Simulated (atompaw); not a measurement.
# Pa: generating and testing a PAW (atompaw) potential

Do these settings give a usable potential? It is generated, then checked for scattering, ghosts and hardness.

Program: atompaw 4.2.0.5. Reference atom: PBE, scalar-relativistic, spherical and spin-unpolarised. All values are calculated.

### Step 1. Settings

Typed settings, in words:

```json
{
 "element": "protactinium (Pa, Z = 91)",
 "type": "PAW",
 "frozen core": "[Xe] 4f14 5d10",
 "valence charge": "13",
 "reference configuration": "5f2 6s2 6p6 6d1 7s1 7p0 (charge +1)",
 "partial waves": "6s (bound): rc 2.05 bohr; 7s (bound): rc 3.00 bohr; 6p (bound): rc 3.00 bohr; 7p (bound, empty): rc 3.00 bohr; 6d (bound): rc 3.00 bohr; 6d channel at 0.2 Ry: rc 2.55 bohr; 5f (bound): rc 3.00 bohr; 5f channel at -0.15 Ry: rc 3.00 bohr",
 "local potential": "bessel scheme, radius 2.00 bohr",
 "core correction": "smooth core density matched at 1.60 bohr",
 "augmentation charge": "sinc compensation charge, radius 2.50 bohr; PAW radius 3.00 bohr; waves and projectors: custom polynom2 7 10 vanderbiltortho"
}
```

### Step 2. Generating the potential

File Pa.input:

```
Pa 91
GGA-PBE scalarrelativistic loggrid 2001 logderivrange -6 5 276
7 7 6 5 0 0
7 0 1
7 1 0
6 2 1
5 3 2
0 0 0
c
c
c
c
c
v
v
c
c
c
c
v
v
c
c
c
v
c
v
3
3.00 2.50 2.00 1.60
n
n
y
0.2
n
y
-0.15
n
custom polynom2 7 10 vanderbiltortho sinc
bessel
2.05
3.00
3.00
3.00
3.00
2.55
3.00
3.00
PWSCFOUT
UPFDX 0.0125d0 UPFXMIN -7.d0 UPFZMESH 91.d0
END
```

Command:

```bash
atompaw < Pa.input > Pa.log
```

What the program wrote to the file Pa (summary file):

```text
 Completed calculations for Pa (AE)

 Exchange-correlation type: GGA, Perdew-Burke-Ernzerhof

 Radial integration grid is logarithmic 
 r0 =   7.6178356E-05 h =   6.9322304E-03   n =      2001 rmax =   8.0000000E+01

 Scalar relativistic calculation

 AEatom converged in  37 iterations
   nz     =  91.00
   delta  =       1.948311252424E-14

 All Electron Orbital energies:         
  n  l      occupancy      energy
  1  0      2.0000000E+00 -8.3098105E+03
  2  0      2.0000000E+00 -1.5475463E+03
  3  0      2.0000000E+00 -3.8953024E+02
  4  0      2.0000000E+00 -9.8836314E+01
  5  0      2.0000000E+00 -2.2092942E+01
  6  0      2.0000000E+00 -3.7952964E+00
  7  0      1.0000000E+00 -6.7049868E-01
  2  1      6.0000000E+00 -1.2896528E+03
  3  1      6.0000000E+00 -3.1777538E+02
  4  1      6.0000000E+00 -7.5399755E+01
  5  1      6.0000000E+00 -1.4909798E+01
  6  1      6.0000000E+00 -2.0842961E+00
  7  1      0.0000000E+00 -3.8894096E-01
  3  2      1.0000000E+01 -2.5469084E+02
  4  2      1.0000000E+01 -5.1520252E+01
  5  2      1.0000000E+01 -7.2798532E+00
  6  2      1.0000000E+00 -5.7428609E-01
  4  3      1.4000000E+01 -2.6078626E+01
  5  3      2.0000000E+00 -6.0703868E-01

 Total energy
   Total                    :   -54411.34306585319428

 ---
 Completed calculations for Pa (SC)

 Exchange-correlation type: GGA, Perdew-Burke-Ernzerhof

 Radial integration grid is logarithmic 
 r0 =   7.6178356E-05 h =   6.9322304E-03   n =      2001 rmax =   8.0000000E+01

 Scalar relativistic calculation

 SCatom converged in   4 iterations
   nz     =  91.00
   delta  =       3.294468371517E-15

 Valence Electron Orbital energies:         
  n  l      occupancy      energy
   6  0      2.0000000E+00 -3.7952964E+00
   7  0      1.0000000E+00 -6.7049868E-01
   6  1      6.0000000E+00 -2.0842961E+00
   7  1      0.0000000E+00 -3.8894096E-01
   6  2      1.0000000E+00 -5.7428609E-01
   5  3      2.0000000E+00 -6.0703869E-01

 Total energy
   Total                    :   -54411.34306581400597
   Valence                  :     -995.14122121885862

 PAW parameters: 
       lmax =            3
         rc =    3.0133648230640806     
        irc =         1528
   rc_shape =    2.5163623655900049     
    rc_vloc =    2.0017923789567220     
    rc_core =    1.6035214948246510     
   Vloc: truncated form - Vps(r)=A.sin(qr)/r for r<rc
   Projector type: improved polynomial pseudization + Vanderbilt ortho.
   Sinc^2 compensation charge shape zeroed at   2.5164E+00

 Number of basis functions     8
 No.   n  nodes  l      Energy         Cp coeff         Occ
  1    6    5    0   -0.3795296E+01  0.1215491E+01  0.2000000E+01
  2    7    6    0   -0.6704987E+00  0.3446452E+01  0.1000000E+01
  3    6    4    1   -0.2084296E+01  0.3323501E+01  0.6000000E+01
  4    7    5    1   -0.3889410E+00 -0.1147802E+02  0.0000000E+00
  5    6    3    2   -0.5742861E+00  0.3507889E+02  0.1000000E+01
  6  999    4    2    0.2000000E+00 -0.6032238E+00  0.0000000E+00
  7    5    1    3   -0.6070387E+00  0.1362992E+02  0.2000000E+01
  8  999    2    3   -0.1500000E+00 -0.7668875E+01  0.0000000E+00

 Eigenvalues of overlap operator (in the basis of projectors):
    1        1.99512711E-01
    2        7.82850939E-01
    3        2.61200593E+00
    4        6.38455951E+00
    5        6.82761339E+01
    6        5.93492041E+03
    7        7.98991318E+03
    8        5.83647828E+06

 Orbital leakage outside PAW augmentation regions
   orb  is_core?  %out_of_sphere
   1 0    T           0.00
   2 0    T           0.00
   3 0    T           0.00
   4 0    T          -0.00
   5 0    T           0.00
   6 0    F           0.67
   7 0    F          75.05
   2 1    T           0.00
   3 1    T           0.00
   4 1    T           0.00
   5 1    T           0.00
   6 1    F           4.85
   7 1    F          92.50
   3 2    T           0.00
   4 2    T           0.00
   5 2    T           0.00
   6 2    F          43.32
   4 3    T           0.00
   5 3    F           5.70

 Summary of PAW energies
   Total valence energy     :   -995.14125491909067
   Smooth energy            :     -1.19187132012040
   One center               :   -993.94938359897026
   Smooth kinetic           :      8.77663077617621
   Vloc energy              :     -2.77328695065848
   Smooth exch-corr         :    -12.95806548363366
   One-center xc            :   -912.09046982639347
```

It took 11 s on 1 thread, shared host.

Partial waves on a coarse radial grid (AE all-electron, PS pseudo):

```
r (bohr)    7s AE   7s PS
   0.115   0.0966  0.0132
   0.231  -0.1269  0.0267
   0.346  -0.0302  0.0402
   0.462   0.1538  0.0541
   0.577   0.1905  0.0683
   0.692   0.0993  0.0829
   0.808  -0.0421  0.0982
   0.923  -0.1711  0.1140
   1.038  -0.2597  0.1307
   1.154  -0.3012  0.1485
   1.269  -0.2992  0.1671
   1.385  -0.2628  0.1871
   1.500  -0.2024  0.2083
   1.615  -0.1267  0.2310
   1.731  -0.0422  0.2555
   1.846   0.0439  0.2815
   1.962   0.1289  0.3094
   2.077   0.2085  0.3389
   2.192   0.2814  0.3699
   2.308   0.3474  0.4025
   2.423   0.4046  0.4356
   2.538   0.4536  0.4686
   2.654   0.4950  0.5006
   2.769   0.5285  0.5299
   2.885   0.5551  0.5552
   3.000   0.5750  0.5750
```

### Step 3. Logarithmic derivatives

Taken from the files of the generation run. The phase is arctan(r·u′/u) with u = r·R, unwrapped, with energies in Ry. A pole is an energy at which the radial function vanishes at the test radius. The pseudo phase is shifted by a multiple of π to meet the all-electron one at the reference energy. Levels narrower than the energy grid can be missing from the poles. The last column is the largest difference on the grid between −1 and +1 Ry.

| channel | radius (bohr) | reference (Ry) | poles AE | poles PS | window around the reference with phases within 0.05 rad (Ry) | largest difference near zero (rad) |
| --- | --- | --- | --- | --- | --- | --- |
| s | 3.01 | -0.67 | -3.72, 2.20 | -3.72, 1.02 | below -0.2 | 0.141 |
| p | 3.01 | -0.39 | -1.81, 4.00 | -1.81, 3.39 | below 3.5 | 0.025 |
| d | 3.01 | -0.57 | 0.50 | -1.16, 0.50 | -1.0 to 2.0 | 0.042 |
| f | 3.01 | -0.61 | -0.46, 3.59 | -0.46 | below 0.9 | 0.061 |

Phases (rad) along the scan:

```
E (Ry)    s AE    s PS    d AE    d PS
 -6.00   1.410   1.406   1.425   4.559
 -5.52   1.399   1.394   1.418   4.551
 -5.04   1.383   1.378   1.409   4.542
 -4.56   1.356   1.350   1.399   4.530
 -4.08   1.257   1.248   1.386   4.517
 -3.60  -1.671  -1.674   1.370   4.499
 -3.12  -1.761  -1.767   1.348   4.476
 -2.64  -1.806  -1.813   1.318   4.443
 -2.16  -1.857  -1.864   1.271   4.392
 -1.68  -1.933  -1.940   1.185   4.293
 -1.20  -2.075  -2.081   0.967   3.630
 -0.72  -2.439  -2.439  -0.075  -0.070
 -0.24  -3.477  -3.520  -1.254  -1.253
  0.24  -4.238  -4.324  -1.506  -1.506
  0.72  -4.486  -4.601  -1.613  -1.611
  1.20  -4.597  -4.783  -1.689  -1.680
  1.68  -4.662  -5.112  -1.767  -1.740
  2.16  -4.709  -6.876  -1.880  -1.805
  2.64  -4.746  -7.538  -2.122  -1.888
  3.12  -4.781  -7.682  -2.939  -2.014
  3.60  -4.819  -7.748  -4.064  -2.240
  4.08  -4.864  -7.790  -4.402  -2.707
  4.56  -4.929  -7.821  -4.531  -3.458
```

### Step 4. Cutoff and ghost test in a Bessel basis

This step uses the generator's waves and projectors in a separate script. Basis: spherical Bessel functions vanishing at 20 bohr, q² up to the cutoff; potential fixed at the reference.

All-electron valence levels (Ry): 6s -3.7953, 7s -0.6705, 6p -2.0843, 7p -0.3889, 6d -0.5743, 5f -0.6070. The lowest levels of each channel (Ry) by cutoff; the last column sums, over occupied levels, occupation times the distance from the level at 400 Ry. A positive value at high cutoff is not a bound level.

```
cutoff (Ry)     s #1     s #2     p #1     p #2     d #1     d #2     f #1  Σ f·Δε (mRy)
          8  -3.7926  -0.6699  -2.0709  -0.3868  -0.7226  -0.5444  -0.5895         151.4
         12  -3.7952  -0.6701  -2.0804  -0.3883  -0.8762  -0.5712  -0.5969          47.6
         21  -3.7953  -0.6704  -2.0835  -0.3888  -1.0986  -0.5736  -0.6052           9.6
         30  -3.7953  -0.6705  -2.0840  -0.3889  -1.1340  -0.5739  -0.6066           3.0
         45  -3.7953  -0.6705  -2.0842  -0.3889  -1.1578  -0.5742  -0.6069           0.9
         55  -3.7953  -0.6705  -2.0842  -0.3889  -1.1630  -0.5742  -0.6070           0.6
        400  -3.7953  -0.6705  -2.0843  -0.3889  -1.1685  -0.5743  -0.6070           0.0
```

The sum stays within 10 mRy from 21 Ry and within 1 mRy from 45 Ry. The sum leaves out empty levels, which can need more. Ghost test: ghost state, bound below the all-electron valence or empty levels of the same l: d at -15.9 eV.

### Step 5. Outcome

```
                                                quantity                                              value
               cutoffs for 10 and 1 mRy, occupied levels                                    21 Ry and 45 Ry
                                            bound ghosts                                     d at -15.90 eV
largest phase difference near zero energy, channels read                                          0.141 rad
         lowest eigenvalue of the overlap (Bessel basis)                                          0.334 (s)
        share of valence orbitals outside the PAW sphere  6s 1 %, 7s 75 %, 6p 5 %, 7p 92 %, 6d 43 %, 5f 6 %
                                                UPF file                                            written
```

In words: A bound ghost (d) makes it unfit for use: electrons can fall into a state that the atom doesn't have. By its cutoff, 21 Ry for the looser tolerance, it is soft on the atom at that tolerance. Near zero energy the largest phase difference among the channels read is 0.14 rad, in the s channel. In the s channel the atom's pole at 2.20 Ry sits lower, at 1.02 Ry, in the pseudo curve. The pseudo curves have a pole with no partner nearby in the atom's: d at -1.16 Ry.
